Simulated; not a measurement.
# CH₆AlBS₂: geometry optimisation

The task: find the minimum of CH₆AlBS₂ nearest to the start.

Method: RKS PBE-D4/def2-SVP; program: unnamed code.

## Step 1: The system as given

11 atoms, charge 0, spin multiplicity 1.

Atoms are counted from 1 here; the program's logs count them from 0.

Bond lengths: C1–B2 1.578 Å, C1–H6 1.112 Å, C1–H7 1.109 Å, C1–H8 1.110 Å, B2–Al3 2.066 Å, B2–S4 2.106 Å, B2–S5 1.909 Å, Al3–S4 2.423 Å, Al3–H9 1.607 Å, Al3–H10 1.969 Å, S4–S5 2.131 Å, H10–H11 0.839 Å. Angles: B2–C1–H6 108.9°, B2–C1–H7 112.6°, B2–C1–H8 112.6°, H6–C1–H7 106.6°, H6–C1–H8 107.4°, H7–C1–H8 108.5°, C1–B2–Al3 139.7°, C1–B2–S4 121.8°, C1–B2–S5 121.6°, Al3–B2–S4 71.0°, Al3–B2–S5 98.6°, S4–B2–S5 63.9°, B2–Al3–S4 55.3°, B2–Al3–H9 158.5°, B2–Al3–H10 102.0°, S4–Al3–H9 122.0°, S4–Al3–H10 91.7°, H9–Al3–H10 99.4° and more.

Coordinates:

```xyz
11
charge 0, multiplicity 1
C    -1.9287    0.3478    0.0392
B    -0.3864    0.0710   -0.1441
Al    1.3837    0.2612    0.9040
S     0.4413   -1.8419    0.1553
S     0.2965   -0.8010   -1.6987
H    -2.1911    1.2882   -0.4926
H    -2.2120    0.4942    1.1011
H    -2.5599   -0.4599   -0.3858
H     2.3689    0.3495    2.1700
H     2.7198    0.2426   -0.5417
H     2.1334   -0.0084   -1.0861
```

## Step 2: Relaxation

Input file input.yaml:

```yaml
crystal:
  periodic: [false, false, false]
  atoms:
    - { symbol: C, position_ang: [-1.928728, 0.347776, 0.039215] }
    - { symbol: B, position_ang: [-0.386446, 0.070981, -0.14407] }
    - { symbol: Al, position_ang: [1.383652, 0.26116, 0.90404] }
    - { symbol: S, position_ang: [0.44128, -1.841868, 0.155342] }
    - { symbol: S, position_ang: [0.296504, -0.801024, -1.698732] }
    - { symbol: H, position_ang: [-2.191119, 1.288241, -0.492579] }
    - { symbol: H, position_ang: [-2.212015, 0.494154, 1.101093] }
    - { symbol: H, position_ang: [-2.559909, -0.459939, -0.385788] }
    - { symbol: H, position_ang: [2.368892, 0.349472, 2.169977] }
    - { symbol: H, position_ang: [2.719839, 0.242556, -0.541707] }
    - { symbol: H, position_ang: [2.133449, -0.008409, -1.08609] }
basis:
  gaussian: { orbitals: def2-SVP }
hamiltonian:
  xc: pbe
  dispersion: d4
output:
  forces: true
relax:
  f_tol: 0.003
  max_steps: 120
```

Launch:

```bash
dft run input.yaml --threads 1 --pin off --max-ram 2560MiB --backend cpu --events-out ev --progress --plain --runs-dir out
```

Output:

```text
Warning: RAYON_NUM_THREADS=1 ignored (pool sized by the plan → 1); use --threads N
The last accepted step is kept in <dir> (removed where the run ends without a failure and the disk answers)
Engine: dft, aarch64-unknown-linux-gnu
Functional definition: PBE
  parameter kappa = 0.804
  parameter beta = 0.06672455060314922
  exchange = pbe_x(kappa = kappa, mu = beta*pi^2/3)
  correlation = pbe_c(beta = beta)
1263 factors; their error is unknown
mean field evaluation 1: about -30041.9894 eV, gradient 6.2e1 eV
mean field evaluation 2: about -29963.8457 eV, gradient 1.3e2 eV
mean field evaluation 4: about -30052.0783 eV, gradient 1.5e1 eV
mean field evaluation 8: about -30052.7908 eV, gradient 3.2e-1 eV
mean field evaluation 16: about -30052.7238 eV, gradient 2.2e-3 eV
mean field -30052.72384491 eV, -1104.4172308325 hartree, gradient 3.1e-5 eV, S^2 0.000000; 0 other end points of the search recorded, 0 dependent functions left out
the calculation of the forces begins
reference -30052.72388368 eV, -1104.4172322574 hartree; 31, 31 occupied and 81, 81 virtual orbitals, 1263 factors
relax step   1: F+E_penalty+E_count = -30053.06544783 eV  Δ(F+E_penalty+E_count) = +0.000e0 eV  max|allowed force component| = 2.903e-2 eV/Å  Δτ_max = 0.0000 Å  (30 SCF iters, accepted)
these checks for a lower state are left out or cut short: starts, cluster_reference, orbital_swaps, neighbouring_geometries, increment
1263 factors; their error is unknown
mean field -30052.72416198 eV, -1104.4172424848 hartree, gradient 2.0e-5 eV, S^2 0.000000; 0 other end points of the search recorded, 0 dependent functions left out
the calculation of the forces begins
reference -30052.72420076 eV, -1104.4172439099 hartree; 31, 31 occupied and 81, 81 virtual orbitals, 1263 factors
relax step   2: F+E_penalty+E_count = -30053.06568874 eV  Δ(F+E_penalty+E_count) = -2.409e-4 eV  max|allowed force component| = 1.544e-2 eV/Å  Δτ_max = 0.0092 Å  (31 SCF iters, accepted)
these checks for a lower state are left out or cut short: starts, cluster_reference, orbital_swaps, neighbouring_geometries, increment
1263 factors; their error is unknown
mean field evaluation 32: about -30052.7244 eV, gradient 4.7e-4 eV
mean field -30052.72443496 eV, -1104.4172525166 hartree, gradient 1.9e-5 eV, S^2 0.000000; 0 other end points of the search recorded, 0 dependent functions left out
the calculation of the forces begins
reference -30052.72447376 eV, -1104.4172539422 hartree; 31, 31 occupied and 81, 81 virtual orbitals, 1263 factors
relax step   3: F+E_penalty+E_count = -30053.06589268 eV  Δ(F+E_penalty+E_count) = -2.039e-4 eV  max|allowed force component| = 1.131e-2 eV/Å  Δτ_max = 0.0199 Å  (30 SCF iters, accepted)
these checks for a lower state are left out or cut short: starts, cluster_reference, orbital_swaps, neighbouring_geometries, increment
1263 factors; their error is unknown
mean field -30052.72440749 eV, -1104.4172515070 hartree, gradient 1.9e-5 eV, S^2 0.000000; 0 other end points of the search recorded, 0 dependent functions left out
the calculation of the forces begins
reference -30052.72444629 eV, -1104.4172529328 hartree; 31, 31 occupied and 81, 81 virtual orbitals, 1263 factors
relax step   4: F+E_penalty+E_count = -30053.06587733 eV  Δ(F+E_penalty+E_count) = +1.535e-5 eV  max|allowed force component| = 1.607e-2 eV/Å  Δτ_max = 0.0113 Å  (30 SCF iters, rejected (line search))
these checks for a lower state are left out or cut short: starts, cluster_reference, orbital_swaps, neighbouring_geometries, increment
1263 factors; their error is unknown
mean field -30052.72443209 eV, -1104.4172524111 hartree, gradient 1.1e-5 eV, S^2 0.000000; 0 other end points of the search recorded, 0 dependent functions left out
the calculation of the forces begins
reference -30052.72447088 eV, -1104.4172538366 hartree; 31, 31 occupied and 81, 81 virtual orbitals, 1263 factors
relax step   5: F+E_penalty+E_count = -30053.06592517 eV  Δ(F+E_penalty+E_count) = -3.249e-5 eV  max|allowed force component| = 1.692e-2 eV/Å  Δτ_max = 0.0057 Å  (24 SCF iters, accepted)
these checks for a lower state are left out or cut short: starts, cluster_reference, orbital_swaps, neighbouring_geometries, increment
1263 factors; their error is unknown
mean field -30052.72444280 eV, -1104.4172528047 hartree, gradient 1.5e-5 eV, S^2 0.000000; 0 other end points of the search recorded, 0 dependent functions left out
the calculation of the forces begins
reference -30052.72448160 eV, -1104.4172542304 hartree; 31, 31 occupied and 81, 81 virtual orbitals, 1263 factors
relax step   6: F+E_penalty+E_count = -30053.06594409 eV  Δ(F+E_penalty+E_count) = -1.892e-5 eV  max|allowed force component| = 3.347e-3 eV/Å  Δτ_max = 0.0033 Å  (22 SCF iters, accepted)
these checks for a lower state are left out or cut short: starts, cluster_reference, orbital_swaps, neighbouring_geometries, increment
1263 factors; their error is unknown
mean field -30052.72443697 eV, -1104.4172525903 hartree, gradient 2.4e-5 eV, S^2 0.000000; 0 other end points of the search recorded, 0 dependent functions left out
the calculation of the forces begins
reference -30052.72447576 eV, -1104.4172540160 hartree; 31, 31 occupied and 81, 81 virtual orbitals, 1263 factors
relax step   7: F+E_penalty+E_count = -30053.06594562 eV  Δ(F+E_penalty+E_count) = -1.522e-6 eV  max|allowed force component| = 1.004e-3 eV/Å  Δτ_max = 0.0010 Å  (22 SCF iters, accepted)
1263 factors; their error is unknown
mean field evaluation 64: about -30048.1793 eV, gradient 3.7e1 eV
mean field -30052.72443697 eV, -1104.4172525903 hartree, gradient 2.3e-5 eV, S^2 0.000000; 1 other end points of the search recorded, 0 dependent functions left out
the calculation of the forces begins
reference -30052.72447576 eV, -1104.4172540160 hartree; 31, 31 occupied and 81, 81 virtual orbitals, 1263 factors
Total energy: -30053.06598441 eV, -1104.4298042274 hartree
Atom 0 at    -1.927952     0.347404     0.036889 Å, force    -0.000956     0.000461     0.000160 eV/Å
Atom 1 at    -0.386630     0.068520    -0.146007 Å, force     0.000586    -0.000618    -0.000518 eV/Å
Atom 2 at     1.385151     0.268336     0.899851 Å, force     0.000351     0.000340    -0.000142 eV/Å
Atom 3 at     0.440865    -1.839466     0.170585 Å, force    -0.001004    -0.000908    -0.000234 eV/Å
Atom 4 at     0.297375    -0.818287    -1.694877 Å, force     0.000730     0.000617     0.000920 eV/Å
Atom 5 at    -2.182051     1.308750    -0.460782 Å, force     0.000153    -0.000388     0.000301 eV/Å
Atom 6 at    -2.214762     0.458672     1.102407 Å, force     0.000055    -0.000098    -0.000224 eV/Å
Atom 7 at    -2.563109    -0.440580    -0.417888 Å, force     0.000154     0.000136     0.000116 eV/Å
Atom 8 at     2.365668     0.362893     2.168559 Å, force    -0.000064     0.000418     0.000022 eV/Å
Atom 9 at     2.716462     0.246585    -0.548815 Å, force    -0.000005    -0.000351    -0.000052 eV/Å
Atom 10 at     2.134382    -0.019725    -1.089222 Å, force     0.000001     0.000390    -0.000349 eV/Å
Dipole moment:     0.186730     0.239562     0.059217 e Å
```

Run time: 33 s. Hardware: 1 thread of Arm Neoverse V2, shared host; peak memory 0.15 GiB.

Step by step:

| step | energy from step 1 (eV) | largest force component (eV/Å) |
| --- | --- | --- |
| 1 | 0.0000 | 0.0290 |
| 2 | -0.0002 | 0.0154 |
| 3 | -0.0004 | 0.0113 |
| 4 | -0.0004 | 0.0161 |
| 5 | -0.0005 | 0.0169 |
| 6 | -0.0005 | 0.0033 |
| 7 | -0.0005 | 0.0010 |

Bond lengths before and after, largest changes first:

| bond | before (Å) | after (Å) | change (Å) |
| --- | --- | --- | --- |
| B2–S5 | 1.909 | 1.911 | +0.002 |
| B2–S4 | 2.106 | 2.104 | -0.002 |
| B2–Al3 | 2.066 | 2.067 | +0.001 |
| Al3–H10 | 1.969 | 1.968 | -0.001 |
| Al3–S4 | 2.423 | 2.422 | -0.001 |
| H10–H11 | 0.839 | 0.838 | -0.001 |
| C1–B2 | 1.578 | 1.577 | -0.001 |
| Al3–H9 | 1.607 | 1.606 | -0.000 |

## Step 3: Summary of results

| quantity | value |
| --- | --- |
| energy gained | 0.0005 eV |
| root mean square move | 0.022 Å |
| dipole moment | 1.49 D |

What this shows: Bond lengths: C1–B2 1.577 Å, C1–H6 1.112 Å, C1–H7 1.109 Å, C1–H8 1.110 Å, B2–Al3 2.067 Å, B2–S4 2.104 Å, B2–S5 1.911 Å, Al3–S4 2.422 Å, Al3–H9 1.606 Å, Al3–H10 1.968 Å, S4–S5 2.132 Å, H10–H11 0.838 Å. Angles: B2–C1–H6 108.9°, B2–C1–H7 112.5°, B2–C1–H8 112.7°, H6–C1–H7 106.5°, H6–C1–H8 107.4°, H7–C1–H8 108.5°, C1–B2–Al3 139.6°, C1–B2–S4 121.8°, C1–B2–S5 121.7°, Al3–B2–S4 71.0°, Al3–B2–S5 98.5°, S4–B2–S5 63.9°, B2–Al3–S4 55.2°, B2–Al3–H9 158.2°, B2–Al3–H10 101.9°, S4–Al3–H9 121.8°, S4–Al3–H10 91.9°, H9–Al3–H10 99.7° and more. No frequencies were computed here.
